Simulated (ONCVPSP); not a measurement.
# An ONCV potential for zirconium, from input to tests

Aim: build the potential from the settings below, then test how well it stands in for the atom: other configurations, scattering, ghost states and the plane-wave cutoff that it needs.

Program: ONCVPSP 4.0.1. Reference atom: PBEsol, scalar-relativistic, spherical and spin-unpolarised. All values are calculated.

## 1. The design

The settings as typed:

```json
{"element": "zirconium (Zr, Z = 40)", "type": "optimised norm-conserving Vanderbilt (ONCV)", "frozen core": "[Ar] 3d10", "valence charge": "12", "reference configuration": "4s2 4p6 4d2 5s2", "partial waves": "4s+5s: rc 1.80 bohr, ncon 4, nbas 8, qcut 8.6 1/bohr, 2 projectors; 4p: rc 1.95 bohr, ncon 4, nbas 7, qcut 7.2 1/bohr, 2 projectors, debl 0.6 Ha; 4d: rc 1.80 bohr, ncon 4, nbas 8, qcut 9.6 1/bohr, local", "local potential": "the d channel", "core correction": "Teter function fitted to the true core (icmod 2), fcfact 0.55"}
```

The nodes and maxima of the atom's own shells, from an earlier all-electron run, set the scale for the radii.

All-electron outer shells of the reference configuration (PBEsol, scalar-relativistic, ld1.x):

```json
{"shell": "3d", "level (eV)": "-174.70", "outermost node (bohr)": "–", "outermost maximum (bohr)": "0.35"}
{"shell": "4s", "level (eV)": "-54.46", "outermost node (bohr)": "0.55", "outermost maximum (bohr)": "1.08"}
{"shell": "4p", "level (eV)": "-32.43", "outermost node (bohr)": "0.56", "outermost maximum (bohr)": "1.17"}
{"shell": "5s", "level (eV)": "-4.46", "outermost node (bohr)": "1.47", "outermost maximum (bohr)": "3.15"}
{"shell": "4d", "level (eV)": "-3.61", "outermost node (bohr)": "0.58", "outermost maximum (bohr)": "1.61"}
{"shell": "5p", "level (eV)": "-1.45", "outermost node (bohr)": "1.70", "outermost maximum (bohr)": "4.10"}
```

## 2. Generating the potential

Zr.dat reads:

```
# ATOM AND REFERENCE CONFIGURATION
# atsym  z   nc   nv     iexc    psfile
  Zr 40.00    6    4  -116133      upf
#
#   n    l    f
    1    0    2.00
    2    0    2.00
    2    1    6.00
    3    0    2.00
    3    1    6.00
    3    2   10.00
    4    0    2.00
    4    1    6.00
    4    2    2.00
    5    0    2.00
#
# PSEUDOPOTENTIAL AND OPTIMIZATION
# lmax
    2
#
#   l,   rc,      ep,       ncon, nbas, qcut
    0    1.80    0.00    4    8    8.60
    1    1.95    0.00    4    7    7.20
    2    1.80    0.00    4    8    9.60
#
# LOCAL POTENTIAL
# lloc, lpopt,  rc(5),   dvloc0
    2    5    1.80    0.00
#
# VANDERBILT-KLEINMAN-BYLANDER PROJECTORs
# l, nproj, debl
    0    2    1.60
    1    2    0.60
    2    0    3.30
#
# MODEL CORE CHARGE
# icmod, fcfact, rcfact
    2    0.55    0.65
#
# LOG DERIVATIVE ANALYSIS
# epsh1, epsh2, depsh
   -4.00    5.00    0.02
#
# OUTPUT GRID
# rlmax, drl
    6.00    0.01
#
# TEST CONFIGURATIONS
# ncnf
    4
# nvcnf
#   n    l    f
    4
    4    0    2.00
    4    1    6.00
    4    2    2.00
    5    0    1.00
#
    4
    4    0    2.00
    4    1    6.00
    4    2    2.00
    5    0    0.00
#
    4
    4    0    2.00
    4    1    6.00
    4    2    1.00
    5    0    0.00
#
    4
    4    0    2.00
    4    1    6.00
    4    2    1.00
    5    0    2.00
#
```

The run is started by

```bash
oncvpsp.x < Zr.dat > Zr.out
```

Output in Zr.out (without the consistency checks and plot data):

```text
ONCVPSP  (Optimized Norm-Conservinng Vanderbilt PSeudopotential)
scalar-relativistic version 4.0.1

#   n    l    f        energy (Ha)
    1    0    2.00    -6.5462977E+02
    2    0    2.00    -9.0710411E+01
    2    1    6.00    -8.0908947E+01
    3    0    2.00    -1.4855606E+01
    3    1    6.00    -1.1663394E+01
    3    2   10.00    -6.4200138E+00
    4    0    2.00    -2.0012164E+00
    4    1    6.00    -1.1917520E+00
    4    2    2.00    -1.3272904E-01
    5    0    2.00    -1.6408090E-01

Reference configufation results
  iterations    22
  all-electron total energy (Ha)   -3.59648296D+03

Begin loop to  construct optimized pseudo wave functions
and semi-local pseudopoentials for all angular momenta

Calculating optimized projector #   1

 for l=   0

    Fraction of norm inside rc  0.910258
    Optimizing pswf for qcut=   8.61 a_B^-1,  ecut=  37.06 Ha
    Residual kinetic energy error=  1.98D-08 Ha

    Energy error per electron        Cutoff
         Ha          eV             Ha
         0.01000     0.27211       15.82
         0.00100     0.02721       20.82
         0.00010     0.00272       24.94
         0.00001     0.00027       28.61

Calculating optimized projector #   2

 for l=   0

    Fraction of norm inside rc  0.047045
    Optimizing pswf for qcut=   8.61 a_B^-1,  ecut=  37.06 Ha
    Residual kinetic energy error=  3.88D-09 Ha

    Energy error per electron        Cutoff
         Ha          eV             Ha
         0.01000     0.27211       11.61
         0.00100     0.02721       18.00
         0.00010     0.00272       23.06
         0.00001     0.00027       27.28

WARNING wellstate: negative energy specified for n= 5 l=  1
WARNING scattering state with energy  0.25000000
WARNING will be used for the first projector

   Wellstate for l =  1  n =  5
     eigenvalue =   0.2500
     asymptotic potential =   0.7500
     half-point radius =  3.7645

Calculating optimized projector #   1

 for l=   1

    Fraction of norm inside rc  0.875556
    Optimizing pswf for qcut=   7.19 a_B^-1,  ecut=  25.86 Ha
    Residual kinetic energy error=  1.92D-07 Ha

    Energy error per electron        Cutoff
         Ha          eV             Ha
         0.01000     0.27211        7.32
         0.00100     0.02721        9.52
         0.00010     0.00272       16.76
         0.00001     0.00027       21.01

Calculating optimized projector #   2

 for l=   1

    Fraction of norm inside rc  0.106310
    Optimizing pswf for qcut=   7.19 a_B^-1,  ecut=  25.86 Ha
    Residual kinetic energy error=  8.63D-07 Ha

    Energy error per electron        Cutoff
         Ha          eV             Ha
         0.01000     0.27211        6.68
         0.00100     0.02721        9.30
         0.00010     0.00272       18.10
         0.00001     0.00027       22.18

Calculating optimized projector #   1

 for l=   2

    Fraction of norm inside rc  0.392852
    Optimizing pswf for qcut=   9.61 a_B^-1,  ecut=  46.15 Ha
    Residual kinetic energy error=  2.98D-09 Ha

    Energy error per electron        Cutoff
         Ha          eV             Ha
         0.01000     0.27211       11.65
         0.00100     0.02721       17.30
         0.00010     0.00272       23.10
         0.00001     0.00027       28.88

Construct Vanderbilt / Kleinmman-Bylander projectors

B matrix Hermiticity error, ll=   0
   1   2    1.3889E-04

  Orthonormal projector coefficients -1.2217E+01  3.4007E+00

B matrix Hermiticity error, ll=   1
   1   2    1.3741E-04

  Orthonormal projector coefficients  3.5834E+00  4.9802E-01

Model core correction analysis
  based on d2Exc/dn_idn_j

d2excae - all-electron derivatives

   -3.343203D-02   -2.963614D-02   -1.377299D-02   -2.093373D-03
   -2.963641D-02   -2.822001D-02   -1.608165D-02   -2.872227D-03
   -1.377318D-02   -1.608165D-02   -1.895245D-02   -1.308965D-02
   -2.093350D-03   -2.872020D-03   -1.308574D-02   -2.550470D-02

d2excps - pseudofunction derivatives with no core correction

   -3.933560D-02   -3.404850D-02   -1.518247D-02   -2.657886D-03
   -3.404916D-02   -3.122288D-02   -1.696471D-02   -3.338131D-03
   -1.518286D-02   -1.696473D-02   -1.926273D-02   -1.321673D-02
   -2.657954D-03   -3.337963D-03   -1.321282D-02   -2.555326D-02

rms 2nd derivative error    2.365726E-03

amplitude prefactor, scale prefactor
   17.6665    1.0957

d2excps - pseudofunction derivatives with core correction

   -3.339379D-02   -2.970080D-02   -1.440740D-02   -2.053073D-03
   -2.970114D-02   -2.807874D-02   -1.645244D-02   -2.881443D-03
   -1.440768D-02   -1.645245D-02   -1.921822D-02   -1.311862D-02
   -2.053049D-03   -2.881237D-03   -1.311471D-02   -2.549759D-02

rms 2nd derivative error    2.722147E-04

Pseudoatom total energy  -47.219331

Diagnostic tests using Vanderbilt-Kleinman-Bylander pseudopotentials
  1 or more projectors used as specified by nproj input data

   l    rcore       rmatch      e in        delta e   norm test  slope test

   0   1.8050936   1.8599001  -2.0012164   0.0000457   0.9998501   0.9998683
   0   1.8050936   1.8599001  -0.1640809   0.0000064   1.0000962   1.0000463

   1   1.9510728   2.0103116  -1.1917520  -0.0000006   1.0000848   1.0000918
   1   1.9510728   2.0103116   0.2500000   0.0000117   1.0002229   1.0002229

   2   1.8050936   1.8599001  -0.1327290   0.0000016   1.0000030   0.9999968

 Testing for bound ghosts
   n   l    E NL Schr. Eq   E Basis Diag.   E Cutoff

       0                       -7.786851     80.97  WARNING - GHOST(-)
   1   0       -2.001171       -2.001170     80.97
   2   0       -0.164075       -0.098814     80.97

   2   1       -1.191753       -1.191744     58.72

 Testing for highly-localized positive-energy ghosts
       l    <radius>/rc     E Basis Diag.   E Cutoff

Test configuration 0

   n   l     f        eae           eps        diff
   1   0  2.0000 -654.62977303
   2   0  2.0000  -90.71041093
   2   1  6.0000  -80.90894727
   3   0  2.0000  -14.85560601
   3   1  6.0000  -11.66339364
   3   2 10.0000   -6.42001378
   4   0  2.0000   -2.00121644   -2.00117074    4.57D-05
   4   1  6.0000   -1.19175203   -1.19175263   -6.01D-07
   4   2  2.0000   -0.13272904   -0.13272741    1.63D-06
   5   0  2.0000   -0.16408090   -0.16407454    6.36D-06

    Total energies and differences
      AE_ref= -3.59648296D+03  AE_tst= -3.59648296D+03  dif=  0.00D+00
      PS_ref= -4.72193307D+01  PS_tst= -4.72193307D+01  dif= -2.27D-13
      PSP excitation error=  2.27D-13

Test configuration 1

   n   l     f        eae           eps        diff
   1   0  2.0000 -654.87814714
   2   0  2.0000  -90.95640802
   2   1  6.0000  -81.15511000
   3   0  2.0000  -15.10182121
   3   1  6.0000  -11.90958401
   3   2 10.0000   -6.66603153
   4   0  2.0000   -2.24714957   -2.24735141   -2.02D-04
   4   1  6.0000   -1.43780692   -1.43795038   -1.43D-04
   4   2  2.0000   -0.36767050   -0.36763478    3.57D-05
   5   0  1.0000   -0.36662866   -0.36664510   -1.64D-05

    Total energies and differences
      AE_ref= -3.59648296D+03  AE_tst= -3.59621943D+03  dif=  2.64D-01
      PS_ref= -4.72193307D+01  PS_tst= -4.69557561D+01  dif=  2.64D-01
      PSP excitation error= -4.14D-05

Test configuration 2

   n   l     f        eae           eps        diff
   1   0  2.0000 -655.16951449
   2   0  2.0000  -91.24457876
   2   1  6.0000  -81.44349700
   3   0  2.0000  -15.38993070
   3   1  6.0000  -12.19764923
   3   2 10.0000   -6.95388116
   4   0  2.0000   -2.53305552   -2.53358081   -5.25D-04
   4   1  6.0000   -1.72273532   -1.72307542   -3.40D-04
   4   2  2.0000   -0.63451091   -0.63442582    8.51D-05

    Total energies and differences
      AE_ref= -3.59648296D+03  AE_tst= -3.59574500D+03  dif=  7.38D-01
      PS_ref= -4.72193307D+01  PS_tst= -4.64812298D+01  dif=  7.38D-01
      PSP excitation error= -1.40D-04

Test configuration 3

   n   l     f        eae           eps        diff
   1   0  2.0000 -655.65252296
   2   0  2.0000  -91.73531040
   2   1  6.0000  -81.93367336
   3   0  2.0000  -15.87492456
   3   1  6.0000  -12.68258816
   3   2 10.0000   -7.43959496
   4   0  2.0000   -2.99510373   -2.99454252    5.61D-04
   4   1  6.0000   -2.17337177   -2.17312718    2.45D-04
   4   2  1.0000   -1.03469041   -1.03439196    2.98D-04

    Total energies and differences
      AE_ref= -3.59648296D+03  AE_tst= -3.59491501D+03  dif=  1.57D+00
      PS_ref= -4.72193307D+01  PS_tst= -4.56514123D+01  dif=  1.57D+00
      PSP excitation error=  3.21D-05

Test configuration 4

   n   l     f        eae           eps        diff
   1   0  2.0000 -654.99844479
   2   0  2.0000  -91.08639927
   2   1  6.0000  -81.28439280
   3   0  2.0000  -15.22838222
   3   1  6.0000  -12.03616940
   3   2 10.0000   -6.79342430
   4   0  2.0000   -2.36169374   -2.36077551    9.18D-04
   4   1  6.0000   -1.54494073   -1.54447806    4.63D-04
   4   2  1.0000   -0.44505226   -0.44504317    9.09D-06
   5   0  2.0000   -0.40738219   -0.40731711    6.51D-05

    Total energies and differences
      AE_ref= -3.59648296D+03  AE_tst= -3.59620066D+03  dif=  2.82D-01
      PS_ref= -4.72193307D+01  PS_tst= -4.69370670D+01  dif=  2.82D-01
      PSP excitation error=  3.85D-05
```

It took 2.8 s on 1 thread, shared host.

The projector energies used in the p channel were -1.192, 0.250 Ha; the program set a typed value aside.

Partial waves on a coarse radial grid (AE all-electron, PS pseudo):

| r (bohr) | 4s AE | 4s PS |
| --- | --- | --- |
| 0.098 | 0.3441 | 0.0357 |
| 0.195 | -0.0284 | 0.0857 |
| 0.292 | -0.4944 | 0.1612 |
| 0.390 | -0.5190 | 0.2673 |
| 0.488 | -0.2393 | 0.3995 |
| 0.585 | 0.1339 | 0.5455 |
| 0.682 | 0.4801 | 0.6918 |
| 0.780 | 0.7494 | 0.8240 |
| 0.878 | 0.9273 | 0.9274 |
| 0.975 | 1.0220 | 0.9928 |
| 1.072 | 1.0513 | 1.0186 |
| 1.170 | 1.0321 | 1.0071 |
| 1.268 | 0.9798 | 0.9646 |
| 1.365 | 0.9078 | 0.9003 |
| 1.463 | 0.8245 | 0.8217 |
| 1.560 | 0.7386 | 0.7379 |
| 1.658 | 0.6530 | 0.6530 |
| 1.755 | 0.5725 | 0.5726 |
| 1.852 | 0.4981 | 0.4981 |
| 1.950 | 0.4298 | 0.4299 |
| 2.047 | 0.3695 | 0.3696 |
| 2.145 | 0.3157 | 0.3158 |
| 2.242 | 0.2692 | 0.2692 |
| 2.340 | 0.2284 | 0.2284 |
| 2.438 | 0.1932 | 0.1932 |
| 2.535 | 0.1634 | 0.1634 |

Densities times 4π (e/bohr³); a dash where the program caps the true core:

| r (bohr) | pseudo valence | true core | model core |
| --- | --- | --- | --- |
| 0.098 | 0.4544 | – | 138.8 |
| 0.292 | 2.064 | – | 103.6 |
| 0.488 | 4.752 | 142.7 | 56.3 |
| 0.682 | 7.095 | 30.15 | 21.63 |
| 0.878 | 7.807 | 5.281 | 5.264 |
| 1.072 | 6.769 | 0.9356 | 0.6706 |
| 1.268 | 4.891 | 0.1675 | 0.01699 |
| 1.463 | 3.129 | 0.03135 | 0.002564 |
| 1.658 | 1.873 | 0.006078 | 0.001067 |
| 1.852 | 1.109 | 0.001215 | 2.04e-05 |
| 2.047 | 0.6755 | 0.0002471 | 0.0001163 |
| 2.242 | 0.4356 | 5.124e-05 | 1.849e-06 |
| 2.438 | 0.2995 | 1.071e-05 | 1.417e-05 |

## 3. The configuration tests of the same run

The tests as a table, with energies relative to 4s2 4p6 4d2 5s2.

```tsv
valence configuration	charge	ΔE all-electron (eV)	error AE − PS (meV)
4s2 4p6 4d2 5s1	+1	7.171	-1.1
4s2 4p6 4d2 5s0	+2	20.081	-3.8
4s2 4p6 4d1 5s0	+3	42.666	+0.9
4s2 4p6 4d1 5s2	+1	7.682	+1.0
```

## 4. Logarithmic derivatives

Taken from the files of the generation run. The phase is arctan(r·R′/R) of the radial function R, unwrapped, with energies in Ha. A pole is an energy at which the radial function vanishes at the test radius. The pseudo phase is shifted by a multiple of π to meet the all-electron one at the reference energy. Levels narrower than the energy grid can be missing from the poles. The last column is the largest difference on the grid between −0.5 and +0.5 Ha.

| channel | radius (bohr) | reference (Ha) | poles AE | poles PS | window around the reference with phases within 0.05 rad (Ha) | largest difference near zero (rad) |
| --- | --- | --- | --- | --- | --- | --- |
| s | 1.83 | -0.16 | -1.47 | -1.47 | the whole range | 0.000 |
| p | 1.97 | -1.19 | -0.68 | -0.68 | the whole range | 0.000 |
| d | 1.83 | -0.13 | 1.34 | 1.32 | below 3.3 | 0.000 |

Phases (rad) along the scan:

| E (Ha) | d AE | d PS | p AE | p PS |
| --- | --- | --- | --- | --- |
| -3.98 | 1.312 | 1.311 | 1.304 | 1.304 |
| -3.50 | 1.286 | 1.285 | 1.268 | 1.268 |
| -3.02 | 1.251 | 1.250 | 1.210 | 1.210 |
| -2.54 | 1.203 | 1.202 | 1.104 | 1.104 |
| -2.06 | 1.127 | 1.126 | 0.820 | 0.820 |
| -1.58 | 0.995 | 0.994 | -0.416 | -0.416 |
| -1.10 | 0.708 | 0.706 | -1.354 | -1.354 |
| -0.62 | -0.026 | -0.028 | -1.591 | -1.591 |
| -0.14 | -0.911 | -0.911 | -1.719 | -1.719 |
| 0.34 | -1.289 | -1.289 | -1.840 | -1.840 |
| 0.82 | -1.460 | -1.461 | -2.014 | -2.014 |
| 1.30 | -1.564 | -1.566 | -2.391 | -2.391 |
| 1.78 | -1.646 | -1.650 | -3.315 | -3.317 |
| 2.26 | -1.727 | -1.736 | -4.077 | -4.079 |
| 2.74 | -1.832 | -1.849 | -4.361 | -4.362 |
| 3.22 | -2.010 | -2.054 | -4.492 | -4.493 |
| 3.70 | -2.436 | -2.591 | -4.567 | -4.569 |
| 4.18 | -3.457 | -3.682 | -4.618 | -4.620 |
| 4.66 | -4.133 | -4.220 | -4.657 | -4.659 |

## 5. Convergence and ghost test

Read off the output, the cutoffs (Ha) at which the residual kinetic energy of the hardest occupied pseudo-wave falls to 1 and 0.1 mHa per electron: 21 Ha and 25 Ha.

The program's own ghost test: GHOST(-) flagged for s at -211.9 eV; no localised positive-energy state flagged.

Cutoff (Ha) at which the first wave of each channel reaches a given error (Ha per electron):

| error | s | p | d |
| --- | --- | --- | --- |
| 1.0e-02 | 15.8 | 7.3 | 11.6 |
| 3.2e-03 | 18.4 | 8.5 | 14.5 |
| 1.0e-03 | 20.8 | 9.5 | 17.3 |
| 3.2e-04 | 23.0 | 11.9 | 20.1 |
| 1.0e-04 | 24.9 | 16.8 | 23.1 |
| 3.2e-05 | 26.8 | 19.1 | 25.9 |
| 1.0e-05 | 28.6 | 21.0 | 28.9 |

## 6. Results

| quantity | value |
| --- | --- |
| cutoffs for 1 and 0.1 mHa per electron, occupied waves | 21 Ha and 25 Ha |
| bound ghosts | s at -211.89 eV |
| GHOST(+) flags | none at low energy |
| largest test error (AE − PS) | -3.8 meV, for 4s2 4p6 4d2 5s0 |
| largest phase difference near zero energy, channels read | 0.000 rad |
| rms error of d²Exc/dn², without and with the model core | 2.37 and 0.27 mHa |
| projector energies reset by the program | p: -1.192, 0.250 Ha |

In words: It has a bound ghost (s), a state that the atom doesn't have, and that rules the file out. By total energies transferability is very good: the largest error is 3.8 meV on 20.1 eV, for 4s2 4p6 4d2 5s0. Atomic tests can pass in spite of a ghost, since they solve only for the levels asked. It counts as of middling hardness, with 21 Ha needed at the looser tolerance. At the looser tolerance the 4s wave is the slowest; 5s needs 18 Ha. Near zero energy the phases of the channels with partial waves agree within 0.001 rad. All of this concerns the isolated atom, not yet a solid.
